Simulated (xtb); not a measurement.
# CH4BFO (SMILES OBCF): GFN2-xTB (ALPB acetone), part 3 of 3

xtb 6.7.1. Earlier steps stand in the parts before.

## (4) CH2F−: a structure relaxation at GFN2-xTB (ALPB acetone)

xtb.inp reads:

```
$chrg -1
$spin 0
$end
```

struc.xyz reads:

```xyz
4

C     -0.039490    -0.941860     0.258340
F      0.407570    -1.371160     1.496940
H      0.530980    -1.512130    -0.482210
H     -1.082630    -1.268380     0.187150
```

Run with:

```bash
$ xtb struc.xyz --input xtb.inp --alpb acetone --opt --gfn 2 -P 1 | tee struc.out
```

Standard output:

```text
* xtb version 6.7.1
   ID    Z sym.   atoms
    1    6 C      1
    2    9 F      2
    3    1 H      3, 4

           -------------------------------------------------
          |                Calculation Setup                |
           -------------------------------------------------

          program call               : xtb struc.xyz --input xtb.inp --alpb acetone --opt --gfn 2 -P 1
          coordinate file            : struc.xyz
          omp threads                :                     1

           -------------------------------------------------
          |                 G F N 2 - x T B                 |
           -------------------------------------------------

      * Hamiltonian:
        H0-scaling (s, p, d)           1.850000    2.230000    2.230000
        zeta-weighting                 0.500000
      * Dispersion:
        s8                             2.700000
        a1                             0.520000
        a2                             5.000000
        s9                             5.000000
      * Repulsion:
        kExp                           1.500000    1.000000
        rExp                           1.000000
      * Coulomb:
        alpha                          2.000000
        third order                    shell-resolved
        anisotropic                    true
        a3                             3.000000
        a5                             4.000000
        cn-shift                       1.200000
        cn-exp                         4.000000
        max-rad                        5.000000

      * Solvation model:               ALPB
        Solvent                        acetone
        Parameter file                 internal GFN2-xTB/ALPB
        Dielectric constant                2.0700E+01
        Reference state                gsolv [1 M gas/solution]
        Free energy shift                  5.9241E-03 Eh       3.7175E+00 kcal/mol
        Temperature                        2.9815E+02 K
        Density                            7.9000E-01 kg/L
        Solvent mass                       5.8080E+01 g/mol
        Interaction kernel             P16
        Born radius scaling (c1)           1.8274E+00
        Born radii integrator          GBOBC
        Born offset                        0.0000E+00 a0       0.0000E+00 AA
        H-bond correction              true
        Ion screening                  false
        Surface tension                    1.0000E-05 Eh       1.5569E+01 dyn/cm
        Grid points                               230 per atom

          ...................................................
          :                      SETUP                      :
          :.................................................:
          :  # basis functions                  10          :
          :  # atomic orbitals                  10          :
          :  # shells                            6          :
          :  # electrons                        14          :
          :  max. iterations                   250          :
          :  Hamiltonian                  GFN2-xTB          :
          :  restarted?                      false          :
          :  GBSA solvation                   true          :
          :  PC potential                    false          :
          :  electronic temp.          300.0000000     K    :
          :  accuracy                    1.0000000          :
          :  -> integral cutoff          0.2500000E+02      :
          :  -> integral neglect         0.1000000E-07      :
          :  -> SCF convergence          0.1000000E-05 Eh   :
          :  -> wf. convergence          0.1000000E-03 e    :
          :  Broyden damping             0.4000000          :
          :  net charge                         -1          :
          :  unpaired electrons                  0          :
          ...................................................

 iter      E             dE          RMSdq      gap      omega  full diag
   1     -8.1090729 -0.810907E+01  0.647E+00   11.07       0.0  T
   2     -8.1124961 -0.342317E-02  0.358E+00   11.09       1.0  T
   3     -8.1129694 -0.473303E-03  0.453E-01   11.02       1.0  T
[... 5 lines of this table left out ...]
   9     -8.1130650 -0.169551E-09  0.517E-06   10.98    9674.0  T

   *** convergence criteria satisfied after 9 iterations ***

         #    Occupation            Energy/Eh            Energy/eV
      -------------------------------------------------------------
         1        2.0000           -0.6897087             -18.7679
         2        2.0000           -0.4691280             -12.7656
         3        2.0000           -0.4110800             -11.1861
[... 6 lines of this table left out ...]
        10                          0.3050415               8.3006
      -------------------------------------------------------------
                  HL-Gap            0.4035265 Eh           10.9805 eV
             Fermi-level           -0.0003852 Eh           -0.0105 eV

 SCC (total)                   0 d,  0 h,  0 min,  0.001 sec
 SCC setup                      ...        0 min,  0.000 sec ( 10.952%)
 Dispersion                     ...        0 min,  0.000 sec (  1.646%)
 classical contributions        ...        0 min,  0.000 sec (  0.504%)
 integral evaluation            ...        0 min,  0.000 sec ( 12.178%)
 iterations                     ...        0 min,  0.001 sec ( 55.703%)
 molecular gradient             ...        0 min,  0.000 sec ( 15.848%)
 printout                       ...        0 min,  0.000 sec (  2.600%)

[... 3 lines left out ...]
         :: total energy              -8.073538190249 Eh    ::
[... 45 lines left out ...]
          :   energy convergence         0.5000000E-05 Eh   :
          :   grad. convergence          0.1000000E-02 Eh/α :
[... 25 lines left out ...]
 * total energy  :    -8.0735382 Eh     change       -0.1598721E-13 Eh
[... 16 lines left out ...]
 * total energy  :    -8.0805079 Eh     change       -0.6969742E-02 Eh
[... 18 lines left out ...]
 * total energy  :    -8.0820376 Eh     change       -0.1529672E-02 Eh
[... 17 lines left out ...]
 * total energy  :    -8.0821756 Eh     change       -0.1379811E-03 Eh
[... 17 lines left out ...]
 * total energy  :    -8.0822449 Eh     change       -0.6927671E-04 Eh
[... 17 lines left out ...]
 * total energy  :    -8.0822582 Eh     change       -0.1331172E-04 Eh
[... 16 lines left out ...]
 * total energy  :    -8.0822593 Eh     change       -0.1078264E-05 Eh
[... 4 lines left out ...]
   *** GEOMETRY OPTIMIZATION CONVERGED AFTER 7 ITERATIONS ***
[... 2 lines left out ...]
 total energy gain   :        -0.0087211 Eh       -5.4725 kcal/mol
[... 15 lines left out ...]
 final structure:
[... 22 lines left out ...]
          |                Final Singlepoint                |
[... 18 lines left out ...]
          :  -> SCF convergence          0.1000000E-05 Eh   :
          :  -> wf. convergence          0.1000000E-03 e    :
[... 5 lines left out ...]
 iter      E             dE          RMSdq      gap      omega  full diag
   1     -8.1075105 -0.810751E+01  0.433E-06    7.91       0.0  T
   2     -8.1075105 -0.142109E-13  0.243E-06    7.91   20567.5  T
   3     -8.1075105  0.106581E-13  0.859E-07    7.91   58214.1  T

   *** convergence criteria satisfied after 3 iterations ***

         #    Occupation            Energy/Eh            Energy/eV
      -------------------------------------------------------------
         1        2.0000           -0.6780639             -18.4511
         2        2.0000           -0.4729916             -12.8708
         3        2.0000           -0.4054439             -11.0327
[... 6 lines of this table left out ...]
        10                          0.2118524               5.7648
      -------------------------------------------------------------
                  HL-Gap            0.2908411 Eh            7.9142 eV
             Fermi-level           -0.0944781 Eh           -2.5709 eV

 SCC (total)                   0 d,  0 h,  0 min,  0.000 sec
 SCC setup                      ...        0 min,  0.000 sec ( 12.569%)
 Dispersion                     ...        0 min,  0.000 sec (  1.386%)
 classical contributions        ...        0 min,  0.000 sec (  0.525%)
 integral evaluation            ...        0 min,  0.000 sec ( 20.414%)
 iterations                     ...        0 min,  0.000 sec ( 24.305%)
 molecular gradient             ...        0 min,  0.000 sec ( 33.952%)
 printout                       ...        0 min,  0.000 sec (  5.833%)

         :::::::::::::::::::::::::::::::::::::::::::::::::::::
         ::                     SUMMARY                     ::
         :::::::::::::::::::::::::::::::::::::::::::::::::::::
         :: total energy              -8.082259251594 Eh    ::
         :: total w/o Gsasa/hb        -8.079486750373 Eh    ::
         :: gradient norm              0.000308438496 Eh/a0 ::
         :: HOMO-LUMO gap              7.914188581619 eV    ::
         ::.................................................::
         :: SCC energy                -8.107510512939 Eh    ::
         :: -> isotropic ES            0.174139141712 Eh    ::
         :: -> anisotropic ES         -0.006061342724 Eh    ::
         :: -> anisotropic XC         -0.000263975174 Eh    ::
         :: -> dispersion             -0.001247325193 Eh    ::
         :: -> Gsolv                  -0.098289189978 Eh    ::
         ::    -> Gelec               -0.095516688758 Eh    ::
         ::    -> Gsasa               -0.006623975024 Eh    ::
         ::    -> Ghb                 -0.002072667460 Eh    ::
         ::    -> Gshift               0.005924141264 Eh    ::
         :: repulsion energy           0.025251261345 Eh    ::
         :: add. restraining           0.000000000000 Eh    ::
         :: total charge              -1.000000000000 e     ::
         :::::::::::::::::::::::::::::::::::::::::::::::::::::

           -------------------------------------------------
          |                Property Printout                |
           -------------------------------------------------

    * Orbital Energies and Occupations

         #    Occupation            Energy/Eh            Energy/eV
      -------------------------------------------------------------
         1        2.0000           -0.6780639             -18.4511
         2        2.0000           -0.4729916             -12.8708
         3        2.0000           -0.4054439             -11.0327
[... 6 lines of this table left out ...]
        10                          0.2118524               5.7648
      -------------------------------------------------------------
                  HL-Gap            0.2908411 Eh            7.9142 eV
             Fermi-level           -0.0944781 Eh           -2.5709 eV

     #   Z          covCN         q      C6AA      α(0)
     1   6 C        2.597    -0.156    32.039     9.256
     2   9 F        0.768    -0.471    14.457     4.491
     3   1 H        0.914    -0.186     9.833     4.905
     4   1 H        0.914    -0.186     9.837     4.906

 Mol. C6AA /au·bohr⁶  :        243.796345
 Mol. C8AA /au·bohr⁸  :       4553.224073
 Mol. α(0) /au        :         23.557644

Wiberg/Mayer (AO) data.
largest (>0.10) Wiberg bond orders for each atom

 ---------------------------------------------------------------------------
     #   Z sym  total        # sym  WBO       # sym  WBO       # sym  WBO
 ---------------------------------------------------------------------------
     1   6 C    2.698 --     3 H    0.959     4 H    0.959     2 F    0.780
     2   9 F    0.792 --     1 C    0.780
     3   1 H    0.965 --     1 C    0.959
     4   1 H    0.965 --     1 C    0.959
 ---------------------------------------------------------------------------

Topologies differ in total number of bonds
Writing topology from bond orders to xtbtopo.mol

molecular dipole:
                 x           y           z       tot (Debye)
 q only:       -0.166       2.498      -1.333
   full:       -0.279       1.870      -1.376       5.944
molecular quadrupole (traceless):
                xx          xy          yy          xz          yz          zz
 q only:        4.024       0.866      -3.646      -1.183       5.100      -0.378
  q+dip:        3.582       1.452      -1.280      -1.799       5.529      -2.301
   full:        3.628       1.262      -1.923      -1.581       5.299      -1.705

           -------------------------------------------------
          |                Geometry Summary                 |
           -------------------------------------------------

      molecular mass/u    :       33.0250206
   center of mass at/Å    :        0.2112815      -1.2045288       0.9607350
  moments of inertia/u·Å² :        0.2364357E+01   0.1982441E+02   0.2064539E+02
rotational constants/cm⁻¹ :        0.7129902E+01   0.8503472E+00   0.8165325E+00

optimized geometry written to: xtbopt.xyz

           -------------------------------------------------
          | TOTAL ENERGY               -8.082259251594 Eh   |
          | GRADIENT NORM               0.000308438496 Eh/α |
          | HOMO-LUMO GAP               7.914188581619 eV   |
           -------------------------------------------------

------------------------------------------------------------------------
------------------------------------------------------------------------
 total:
 * wall-time:     0 d,  0 h,  0 min,  0.010 sec
 *  cpu-time:     0 d,  0 h,  0 min,  0.010 sec
 * ratio c/w:     1.000 speedup
 SCF:
 * wall-time:     0 d,  0 h,  0 min,  0.001 sec
 *  cpu-time:     0 d,  0 h,  0 min,  0.001 sec
 * ratio c/w:     0.999 speedup
 ANC optimizer:
 * wall-time:     0 d,  0 h,  0 min,  0.004 sec
 *  cpu-time:     0 d,  0 h,  0 min,  0.004 sec
 * ratio c/w:     1.000 speedup
```

Standard error:

```text
normal termination of xtb
```

Wall time 0.029 s (1 thread of Intel Xeon 6975P-C (Granite Rapids), shared host).

Steps, from the record of the run:

| step | energy from the first frame kept (eV) |
| --- | --- |
| 0 | 0.0000 |
| 1 | -0.1897 |
| 2 | -0.2313 |
| 3 | -0.2350 |
| 4 | -0.2369 |
| 5 | -0.2373 |
| 6 | -0.2373 |

After the run. Bond lengths: C1–F2 1.499 Å, C1–H3 1.142 Å, C1–H4 1.142 Å. Angles: F2–C1–H3 100.5°, F2–C1–H4 100.5°, H3–C1–H4 102.3°.

## (5) Summary of results

This closing draws on all 3 parts.

At GFN2-xTB (ALPB acetone):

| quantity | value |
| --- | --- |
| run 1, GFN2-xTB: total energy at the end | -14.25525 Eh |
| run 1, GFN2-xTB: dipole moment | 4.08 D |
| run 1, GFN2-xTB: HOMO energy | -11.26 eV |
| run 1, GFN2-xTB: LUMO energy | -5.72 eV |
| run 1, GFN2-xTB: HOMO–LUMO gap | 5.54 eV |
| run 1, GFN2-xTB: dispersion energy | -6.68 kJ/mol |
| run 1, GFN2-xTB: solvent term in the energy | -34.7 kJ/mol |
| run 1, GFN2-xTB: mean polarisability (D4 model) | 33.7 bohr³ |
| BH2O+: total energy at the end | -5.97697 Eh |
| BH2O+: HOMO energy | -15.93 eV |
| BH2O+: LUMO energy | -8.50 eV |
| BH2O+: HOMO–LUMO gap | 7.43 eV |
| BH2O+: dispersion energy | -1.15 kJ/mol |
| BH2O+: solvent term in the energy | -272.8 kJ/mol |
| BH2O+: mean polarisability (D4 model) | 20.1 bohr³ |
| CH2F−: total energy at the end | -8.08226 Eh |
| CH2F−: HOMO energy | -6.53 eV |
| CH2F−: LUMO energy | 1.39 eV |
| CH2F−: HOMO–LUMO gap | 7.91 eV |
| CH2F−: dispersion energy | -3.27 kJ/mol |
| CH2F−: solvent term in the energy | -258.1 kJ/mol |
| CH2F−: mean polarisability (D4 model) | 23.6 bohr³ |
| dissociation energy into CH2F− and BH2O+ (relaxed fragments, no zero-point term) | 5.334 eV |

In words: The method runs without spin polarisation, so open shells lack the exchange term that lowers high spin: such energies come out too high. The dissociation energy into CH2F− and BH2O+ (relaxed fragments, no zero-point term) is 5.33 eV (515 kJ/mol). The optimisation (run 1, GFN2-xTB) took 5 steps and changed the energy by -0.003 eV. Mulliken charges (run 1, GFN2-xTB) run from -0.44 on O1 to +0.37 on H5. The optimisation (BH2O+) took 16 steps and changed the energy by -2.102 eV. Mulliken charges (BH2O+) run from -0.09 on O1 to +0.52 on H3.
